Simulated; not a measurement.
# HgSb2: candidate structures, part 3 of 4

Which of 2 starting structures gives the lowest energy for HgSb2? Each is relaxed alike.

DFT r2SCAN, scalar-relativistic, plane waves, PAW. The steps go on from the part before.

## 7. Quick check of gap, pressure and forces (candidate B)

input.yaml

```yaml
crystal:
  lattice:
    - [0.0, 3.4070908159, 3.4070908159]
    - [3.4070908159, 0.0, 3.4070908159]
    - [3.4070908159, 3.4070908159, 0.0]
  atoms:
    - { symbol: Hg, position: [0.0, 0.0, 0.0] }
    - { symbol: Sb, position: [0.25, 0.25, 0.25] }
    - { symbol: Sb, position: [0.75, 0.75, 0.75] }
basis:
  ecutwfc: 500
kpoints:
  mp_grid: { grid: [4, 4, 4] }
hamiltonian:
  xc: r2scan
scf:
  occupations: { method: gaussian, width: 0.1 }
  lower_state_search: "off"
output:
  forces: true
  stress: true
  eigenvalues: true
```

Started as:

```console
> dft run input.yaml --threads 1 --pin off --max-ram 2560MiB --backend cpu --events-out ev --progress --plain --runs-dir out
```

What it wrote (excerpt; [...] marks lines left out):

```text
Warning: RAYON_NUM_THREADS=1 ignored (pool sized by the plan → 1); use --threads N
[...]
Pseudopotentials: kind: paw
Pseudopotential: Hg, paw, valence charge 20, recommended cutoff 500 eV (meta_gga), Hg.paw
Pseudopotential: Sb, paw, valence charge 15, recommended cutoff 500 eV (meta_gga), Sb.paw
Functional definition: r2SCAN
[...]
Crystal: 3 atoms, lattice volume = 79.101 Å³
[...]
Fermi energy:    12.566401 eV
[...]
--- Forces (eV/Å), atoms counted from 1 ---
  atom   1  Hg    -0.00000000     0.00000000     0.00000000
  atom   2  Sb    -0.00000000     0.00000000     0.00000000
  atom   3  Sb    -0.00000000     0.00000000     0.00000000
[...]
--- Stress (GPa, compression-positive) ---
        8.908839       0.000000       0.000000
        0.000000       8.908839       0.000000
        0.000000       0.000000       8.908839
  P = ⅓ Tr σ = 8.9088 GPa (89.088 kbar)
--- Band table (eV; the first three rows and the last of 8) ---
[...]
```

Wall time 4.7 s (1 thread of Arm Neoverse V1, shared host); peak memory 0.52 GiB.

From the probe: pressure 8.9 GPa, largest force 0.00 eV/Å, gap on this mesh none (metal). With stress or forces this large, a rough relaxation on a coarse mesh goes ahead of the careful one.

## 8. A loose first relaxation (candidate B)

Edit input.yaml of step 7 so:

```diff
@@ -22 +22,6 @@
   eigenvalues: true
+relax:
+  adjacent_minimum: "off"
+  f_tol: 0.04
+  max_steps: 70
+  cell: { stress_tol: 0.4 }
```

Started as:

```console
> dft run input.yaml --threads 1 --pin off --max-ram 2560MiB --backend cpu --events-out ev --progress --plain --runs-dir out
```

What it wrote:

```text
Warning: RAYON_NUM_THREADS=1 ignored (pool sized by the plan → 1); use --threads N
Engine: dft, aarch64-unknown-linux-gnu
Pseudopotentials: kind: paw
Pseudopotential: Hg, paw, valence charge 20, recommended cutoff 500 eV (meta_gga), Hg.paw
Pseudopotential: Sb, paw, valence charge 15, recommended cutoff 500 eV (meta_gga), Sb.paw
Functional definition: r2SCAN
  parameter k0 = 0.174
  parameter k1 = 0.065
  parameter a1 = 4.9479
  exchange = r2scan_x(k0 = k0, k1 = k1, a1 = a1)
  correlation = r2scan_c
Crystal: 3 atoms, lattice volume = 79.101 Å³
Basis set: ecut = 500 eV, 1989 PW (Γ), exchange–correlation on 144×144×144 points (64 copies of the dense FFT grid, shifted against one another)
Bands: 30, of which v1, the nominal top of the filled ones, is band 25 counted from 1 (24 counted from 0)
Symmetry: 48 space group operations
Space group: Fm-3m (ITA 225), of the structure as read, at distance tolerance 4.3e-5 Å
k-points: 8 of 64
Non-local potential: Hg, projectors of the file, l = 0: 3, l = 1: 2, l = 2: 2, l = 3: 1
Non-local potential: Sb, projectors of the file, l = 0: 2, l = 1: 2, l = 2: 2, l = 3: 2
PAW form: soft (Blöchl's): semilocal exchange-correlation on the pseudo side does not see the compensation charge
PAW frozen core: Hg, regenerated for the run's functional (the file was generated under x = pbe(κ = 0.804, μ = 0.2195149727645171), c = pbe(β = 0.06672455060314922))
PAW frozen core: Sb, regenerated for the run's functional (the file was generated under x = pbe(κ = 0.804, μ = 0.2195149727645171), c = pbe(β = 0.06672455060314922))
PAW one-centre angular grid: Hg, 590 points (default); XC on 160 Gauss nodes
PAW one-centre angular grid: Sb, 590 points (default); XC on 160 Gauss nodes
Initial density: superposition of atomic densities (neutral atoms: chi_scale 0, normalization atom), corrected by the library's trained network
Initial wavefunctions: pseudopotential atomic-orbital guess
Functional: x = r2scan, c = r2scan; τ floored in thin density (d = 2e-4 eV/Å³)
SCF iter   1: F=-26824.538794 eV  HF=-26824.536113 eV  |F-HF|=2.68e-3  |Δ(HF+E_count)|=         —  Δρ=7.44e-3  dr2=2.41e-2  dr2_τ=1.00e-2  ethr=1.77e-3  ⟨swp⟩=6.8  Hψ=1063  notcnv=0
preconditioner: auto → LDOS  [insulator: Δε(μ)=0.183 eV  Ē_g=10.155 eV  σ=0.100 eV  W_gap=0.53  n_scr=14 (ndim 8)  ℏωp=19.6 eV  f_vac=0.042  D(μ)=2.41/eV (n_scr^D=14)  ε∞_Penn≈4.7  β→1.0]
SCF iter   2: F=-26824.545689 eV  HF=-26824.547431 eV  |F-HF|=1.74e-3  |Δ(HF+E_count)|=   1.13e-2  Δρ=2.23e-3  dr2=2.66e-3  dr2_τ=1.01e-3  ethr=4.82e-5  ⟨swp⟩=2.0  Hψ=561  notcnv=0  defer=4
SCF iter   3: F=-26824.546893 eV  HF=-26824.546997 eV  |F-HF|=1.03e-4  |Δ(HF+E_count)|=   4.34e-4  Δρ=6.09e-4  dr2=2.60e-4  dr2_τ=1.37e-5  ethr=5.32e-6  ⟨swp⟩=2.0  Hψ=468  notcnv=0  defer=4
SCF iter   4: F=-26824.546974 eV  HF=-26824.546968 eV  |F-HF|=5.76e-6  |Δ(HF+E_count)|=   2.83e-5  Δρ=1.33e-4  dr2=1.72e-5  dr2_τ=1.31e-6  ethr=5.19e-7  ⟨swp⟩=2.0  Hψ=439  notcnv=0  defer=4
SCF iter   5: F=-26824.547006 eV  HF=-26824.547008 eV  |F-HF|=2.40e-6  |Δ(HF+E_count)|=   3.98e-5  Δρ=6.25e-5  dr2=3.29e-6  dr2_τ=1.03e-7  ethr=3.43e-8  ⟨swp⟩=2.8  Hψ=411  notcnv=0  defer=4
SCF iter   6: F=-26824.547007 eV  HF=-26824.547007 eV  |F-HF|=1.89e-8  |Δ(HF+E_count)|=   6.43e-7  Δρ=6.62e-6  dr2=3.11e-8  dr2_τ=2.56e-9  ethr=2.00e-10  ⟨swp⟩=7.0  Hψ=1395  notcnv=0
SCF 1 converged in 6 iterations: F = -26824.547007 eV  dr2 = 3.11e-8
relax step   1: F+E_penalty+E_count = -26824.54700740 eV  Δ(F+E_penalty+E_count) = +0.000e0 eV  max|allowed force component| = 2.159e-17 eV/Å  Δτ_max = 0.0000 Å  P = +8.909 GPa  Ω = 79.101 Å³  (6 SCF iters, dr2 threshold 1.00e-7 eV, accepted)
Crystal: 3 atoms, lattice volume = 91.242 Å³
Basis set: ecut = 500 eV, 2277 PW (Γ), exchange–correlation on 144×144×144 points (64 copies of the dense FFT grid, shifted against one another)
Initial density: handed on by an earlier stage of this run
Initial wavefunctions: those handed on with the density
iter 1 solved again at ethr=1.44e-4 eV; its pass at ethr=3.10e-3 eV (dr2=7.21e-2 eV) is discarded
SCF iter   1: F=-26824.716076 eV  HF=-26823.655736 eV  |F-HF|=1.06e0  |Δ(HF+E_count)|=         —  Δρ=7.79e-3  dr2=7.27e-2  dr2_τ=7.93e-1  ethr=1.44e-4  ⟨swp⟩=1.1  Hψ=1457  notcnv=0
preconditioner: auto → LDOS  [insulator: Δε(μ)=0.369 eV  Ē_g=9.346 eV  σ=0.100 eV  W_gap=0.63  n_scr=14 (ndim 8)  ℏωp=18.2 eV  f_vac=0.077  D(μ)=3.25/eV (n_scr^D=26)  ε∞_Penn≈4.8  β→1.0]
SCF iter   2: F=-26824.783882 eV  HF=-26824.795995 eV  |F-HF|=1.21e-2  |Δ(HF+E_count)|=    1.14e0  Δρ=5.61e-3  dr2=2.41e-2  dr2_τ=3.17e-3  ethr=1.44e-4  ⟨swp⟩=2.8  Hψ=520  notcnv=0
SCF iter   3: F=-26824.787507 eV  HF=-26824.789441 eV  |F-HF|=1.93e-3  |Δ(HF+E_count)|=   6.55e-3  Δρ=1.34e-3  dr2=3.56e-3  dr2_τ=6.93e-5  ethr=4.83e-5  ⟨swp⟩=2.0  Hψ=496  notcnv=0  defer=1
SCF iter   4: F=-26824.788762 eV  HF=-26824.789009 eV  |F-HF|=2.46e-4  |Δ(HF+E_count)|=   4.32e-4  Δρ=8.37e-4  dr2=4.38e-4  dr2_τ=1.20e-5  ethr=7.13e-6  ⟨swp⟩=2.0  Hψ=352  notcnv=0  defer=1
SCF iter   5: F=-26824.788949 eV  HF=-26824.788957 eV  |F-HF|=7.77e-6  |Δ(HF+E_count)|=   5.20e-5  Δρ=2.16e-4  dr2=2.76e-5  dr2_τ=7.80e-7  ethr=8.77e-7  ⟨swp⟩=2.1  Hψ=452  notcnv=0  defer=1
SCF iter   6: F=-26824.788979 eV  HF=-26824.788980 eV  |F-HF|=7.57e-7  |Δ(HF+E_count)|=   2.28e-5  Δρ=3.09e-5  dr2=7.54e-7  dr2_τ=9.91e-9  ethr=5.52e-8  ⟨swp⟩=2.0  Hψ=438  notcnv=0  defer=1
SCF iter   7: F=-26824.788979 eV  HF=-26824.788979 eV  |F-HF|=1.77e-8  |Δ(HF+E_count)|=   3.64e-7  Δρ=7.00e-6  dr2=4.58e-8  dr2_τ=6.96e-10  ethr=6.00e-10  ⟨swp⟩=8.2  Hψ=1171  notcnv=0
SCF 2 converged in 7 iterations: F = -26824.788979 eV  dr2 = 4.58e-8
relax step   2: F+E_penalty+E_count = -26824.78897926 eV  Δ(F+E_penalty+E_count) = -2.420e-1 eV  max|allowed force component| = 4.125e-17 eV/Å  Δτ_max = 0.0000 Å  P = -1.203 GPa  Ω = 91.242 Å³  energy of the carried Pulay correction = -2.223e-3 eV  (7 SCF iters, dr2 threshold 3.00e-7 eV, accepted)
Crystal: 3 atoms, lattice volume = 89.607 Å³
Basis set: ecut = 500 eV, 2229 PW (Γ), exchange–correlation on 144×144×144 points (64 copies of the dense FFT grid, shifted against one another)
iter 1 solved again at ethr=1.32e-6 eV; its pass at ethr=3.10e-3 eV (dr2=6.62e-4 eV) is discarded
SCF iter   1: F=-26824.795961 eV  HF=-26824.779292 eV  |F-HF|=1.67e-2  |Δ(HF+E_count)|=         —  Δρ=7.76e-4  dr2=6.13e-4  dr2_τ=1.18e-2  ethr=1.32e-6  ⟨swp⟩=2.9  Hψ=1428  notcnv=0
preconditioner: auto → LDOS  [insulator: Δε(μ)=0.303 eV  Ē_g=9.429 eV  σ=0.100 eV  W_gap=0.58  n_scr=14 (ndim 8)  ℏωp=18.4 eV  f_vac=0.063  D(μ)=2.91/eV (n_scr^D=14)  ε∞_Penn≈4.8  β→1.0]
SCF iter   2: F=-26824.796789 eV  HF=-26824.796870 eV  |F-HF|=8.16e-5  |Δ(HF+E_count)|=   1.76e-2  Δρ=5.49e-4  dr2=2.43e-4  dr2_τ=1.69e-5  ethr=1.23e-6  ⟨swp⟩=2.0  Hψ=475  notcnv=0
SCF iter   3: F=-26824.796816 eV  HF=-26824.796839 eV  |F-HF|=2.35e-5  |Δ(HF+E_count)|=   3.09e-5  Δρ=1.81e-4  dr2=5.70e-5  dr2_τ=6.31e-7  ethr=4.87e-7  ⟨swp⟩=2.0  Hψ=400  notcnv=0
SCF iter   4: F=-26824.796835 eV  HF=-26824.796835 eV  |F-HF|=1.45e-7  |Δ(HF+E_count)|=   4.71e-6  Δρ=1.38e-4  dr2=1.12e-5  dr2_τ=6.85e-7  ethr=1.14e-7  ⟨swp⟩=2.0  Hψ=331  notcnv=0
SCF iter   5: F=-26824.796837 eV  HF=-26824.796837 eV  |F-HF|=1.27e-8  |Δ(HF+E_count)|=   2.17e-6  Δρ=3.65e-5  dr2=7.90e-7  dr2_τ=3.38e-8  ethr=2.24e-8  ⟨swp⟩=2.0  Hψ=430  notcnv=0
SCF iter   6: F=-26824.796837 eV  HF=-26824.796837 eV  |F-HF|=1.84e-9  |Δ(HF+E_count)|=   1.61e-7  Δρ=4.17e-6  dr2=9.54e-9  dr2_τ=4.20e-10  ethr=6.00e-10  ⟨swp⟩=6.1  Hψ=971  notcnv=0
SCF 3 converged in 6 iterations: F = -26824.796837 eV  dr2 = 9.54e-9
relax step   3: F+E_penalty+E_count = -26824.79683698 eV  Δ(F+E_penalty+E_count) = -7.858e-3 eV  max|allowed force component| = 4.318e-17 eV/Å  Δτ_max = 0.0000 Å  P = -0.263 GPa  Ω = 89.607 Å³  energy of the carried Pulay correction = -1.942e-3 eV  (6 SCF iters, dr2 threshold 3.00e-7 eV, accepted)
Basis set: ecut = 500 eV, 2229 PW (Γ), exchange–correlation on 160×160×160 points (64 copies of the dense FFT grid, shifted against one another)
Initial wavefunctions: pseudopotential atomic-orbital guess (no wavefunctions were taken with the density)
iter 1 solved again at ethr=8.51e-8 eV; its pass at ethr=3.10e-3 eV (dr2=4.25e-5 eV) is discarded
SCF iter   1: F=-26824.799512 eV  HF=-26824.796396 eV  |F-HF|=3.12e-3  |Δ(HF+E_count)|=         —  Δρ=6.28e-4  dr2=1.33e-5  dr2_τ=6.30e-5  ethr=8.51e-8  ⟨swp⟩=3.2  Hψ=1703  notcnv=0
preconditioner: auto → LDOS  [insulator: Δε(μ)=0.312 eV  Ē_g=9.428 eV  σ=0.100 eV  W_gap=0.58  n_scr=14 (ndim 8)  ℏωp=18.4 eV  f_vac=0.064  D(μ)=2.97/eV (n_scr^D=14)  ε∞_Penn≈4.8  β→1.0]
SCF iter   2: F=-26824.799514 eV  HF=-26824.799514 eV  |F-HF|=2.09e-8  |Δ(HF+E_count)|=   3.12e-3  Δρ=2.85e-5  dr2=2.78e-7  dr2_τ=1.30e-7  ethr=2.66e-8  ⟨swp⟩=2.2  Hψ=477  notcnv=0
SCF iter   3: F=-26824.799526 eV  HF=-26824.799526 eV  |F-HF|=1.96e-8  |Δ(HF+E_count)|=   1.25e-5  Δρ=9.27e-6  dr2=5.82e-8  dr2_τ=8.34e-9  ethr=5.57e-10  ⟨swp⟩=2.0  Hψ=443  notcnv=0
SCF iter   4: F=-26824.799526 eV  HF=-26824.799526 eV  |F-HF|=1.42e-9  |Δ(HF+E_count)|=   1.50e-9  Δρ=1.39e-6  dr2=1.42e-9  dr2_τ=3.08e-10  ethr=3.84e-12  ⟨swp⟩=4.2  Hψ=1161  notcnv=0
SCF 4 converged in 4 iterations: F = -26824.799526 eV  dr2 = 1.42e-9
relax step   4: F+E_penalty+E_count = -26824.79952601 eV  Δ(F+E_penalty+E_count) = -2.689e-3 eV  max|allowed force component| = 7.903e-17 eV/Å  Δτ_max = 0.0000 Å  P = -0.243 GPa  Ω = 89.607 Å³  stress off target by 2.43e-1 GPa  SCF on the basis re-selected at this cell (its energy is not comparable with the rows above)  (4 SCF iters)
basis re-selected at this cell: Δ(F+E_penalty+E_count) = -2.689e-3 eV, ΔP = +0.020 GPa vs the last step (what re-selecting the basis moved, of the pressure what is left beyond the Pulay correction that the steps carried, after the strain that the cell walked since its last selection, with what the two solves' SCF thresholds leave and, on support functions, any second-order correction that the steps lacked; it is no measure of the basis error at this ecutwfc). The dense FFT grid was sized anew with the basis: this SCF ran on 40×40×40 points, the steps before it on 36×36×36, so part of this shift can come from that change (see relax.cell in the input reference). This SCF's stress stands 2.43e-1 GPa from its target on what of the cell is left free (relax.cell.stress_tol is 4.00e-1 GPa) and its largest allowed force component is 7.90e-17 eV/Å (relax.f_tol is 4.00e-2 eV/Å): within both
SCF converged after 4 iterations
Free energy (F): -26824.799526 eV
Harris-Foulkes:  -26824.799526 eV  (|F-HF|=1.42e-9)
Internal energy: -26824.784692 eV  (E = F + TS)
E sigma→0 (E₀):  -26824.792109 eV
Entropy (-TS):   -0.014834 eV (-4.945 meV/atom)
Fermi energy:    10.421672 eV
--- Per-component energies (eV) ---
  E_band       = -851.189674
  E_kinetic    = 1013.512585
  E_local      = -6427.054434  (includes V_loc(G=0)·N_el)
  E_nonlocal   = 797.623128
  E_hartree    = 2846.651912
  E_xc         = -461.558009
  E_vxc        = -494.097749  (∫ρ·V_xc dr)
  E_paw        = -19172.373173  (= ΣΔE_a)
  E_vpaw       = -1468.719534  (= ΣTr[D̂ρ^β])
  E_aug_tail   = 0.000386  (compensation charges beyond the density's cutoff)
  E_vtau       = 34.240023  (kinetic-family band-sum trace: ∫τ·v_τ [+ j·A + Jᵃ·Aᵃ] dr)
  E_ewald      = -5422.450234
  E_core_change = 0.863146  (= ΣΔE_core)
  E_smearing   = -0.014834  (= −TS)
  E_closure    = 0.000000  (closes the sum)
  Σ components = -26824.799526   (vs F -26824.799526, Δ=0.00e0)
--- Forces (eV/Å), atoms counted from 1 ---
  atom   1  Hg    -0.00000000     0.00000000     0.00000000
  atom   2  Sb     0.00000000    -0.00000000    -0.00000000
  atom   3  Sb     0.00000000     0.00000000     0.00000000
  max |Σ_I F_I| component: 3.70e-17 eV/Å
--- Stress (GPa, compression-positive) ---
       -0.242799      -0.000000      -0.000000
        0.000000      -0.242799      -0.000000
       -0.000000      -0.000000      -0.242799
  P = ⅓ Tr σ = -0.2428 GPa (-2.428 kbar)
--- Band table (eV; the first three rows and the last of 8) ---
  k-point 0: bands = ["-107.4414", "-55.2730", "-55.2730", "-55.2730", "-19.7284", "-19.7284", "-19.7116", "-19.7116", "-19.7116", "-19.6878", "-19.6878", "-19.6878", "-19.6588", "-19.6588", "-1.7640", "2.2772", "2.2772", "2.2772", "2.7425", "2.7425", "3.1222", "9.1370", "9.1370", "9.1370", "9.8912", "10.7185", "10.7185", "10.7185", "13.3376", "13.3376"]
  k-point 1: bands = ["-107.4415", "-55.2730", "-55.2730", "-55.2730", "-19.7182", "-19.7182", "-19.7086", "-19.7080", "-19.7080", "-19.6911", "-19.6911", "-19.6909", "-19.6690", "-19.6690", "-1.2447", "1.3682", "2.3505", "2.3505", "2.7358", "2.7358", "3.5220", "7.0252", "8.6590", "8.6590", "9.3183", "10.3080", "10.3080", "12.5620", "14.3499", "14.3499"]
  k-point 2: bands = ["-107.4415", "-55.2730", "-55.2730", "-55.2730", "-19.7011", "-19.6995", "-19.6995", "-19.6993", "-19.6993", "-19.6986", "-19.6937", "-19.6937", "-19.6935", "-19.6935", "-0.2332", "0.4460", "2.4095", "2.4095", "2.7504", "2.7504", "2.9547", "6.5647", "8.2945", "8.2945", "9.0563", "9.8881", "9.8881", "13.8433", "16.2387", "16.2387"]
  k-point 7: bands = ["-107.4415", "-55.2730", "-55.2730", "-55.2730", "-19.7127", "-19.7127", "-19.7076", "-19.7057", "-19.6991", "-19.6991", "-19.6934", "-19.6920", "-19.6746", "-19.6746", "0.3910", "0.3910", "2.5773", "2.6165", "2.7026", "3.0223", "3.0223", "3.6984", "6.0867", "9.2695", "9.2695", "11.6606", "13.1324", "13.6429", "14.3325", "17.4550"]
--- Relaxed structure (3 steps of the walk, 3 accepted, 1 SCFs on fresh bases) ---
  F+E_penalty+E_count = -26824.79952601 eV   max|allowed force component| = 7.903e-17 eV/Å   (the final SCF, on the basis selected at the relaxed cell)
  cell:  # Å, volume = 89.6066 Å³
    - [2.0381488131582357e-33, 3.551703311250369, 3.551703311250369]
    - [3.551703311250369, 1.7260572761433808e-33, 3.551703311250369]
    - [3.551703311250369, 3.551703311250369, -1.082766556990313e-34]
  atoms:
    - { symbol: Hg, position: [-1.467447679061077e-33, 1.7673553970581782e-33, 8.199374947204774e-34] }
    - { symbol: Sb, position: [0.25, 0.25, 0.25] }
    - { symbol: Sb, position: [0.75, 0.75, 0.75] }
```

Run time: 19 s. Hardware: 1 thread of Arm Neoverse V1, shared host; peak memory 0.61 GiB.

Step by step:

```
step  energy from step 1 (eV/cell)  largest force component (eV/Å)  pressure (GPa)  volume (Å³)
   1                        0.0000                          0.0000            8.91        79.10
   2                       -0.2420                          0.0000           -1.20        91.24
   3                       -0.2498                          0.0000           -0.26        89.61
   4                       -0.2525                          0.0000           -0.24        89.61
```

Step 1 is the start. Step 4 repeats the geometry before it on a plane-wave basis chosen anew for that cell, so its energy need not be comparable with the rows above.

Lengths and angles in the start's conventional setting:

|  | before | after | change |
| --- | --- | --- | --- |
| a (Å) | 6.814 | 7.103 | +4.2 % |
| b (Å) | 6.814 | 7.103 | +4.2 % |
| c (Å) | 6.814 | 7.103 | +4.2 % |
| volume (Å³/atom) | 26.37 | 29.87 | +13.3 % |
| shortest distance (Å) | 2.951 | 3.076 | +4.2 % |
| space group (0.01 Å) | Fm-3m | Fm-3m | same |

Forces and stress were held to the start's 48 operations: a distortion of lower symmetry was not tested.

(Part 3 of 4 ends here.)
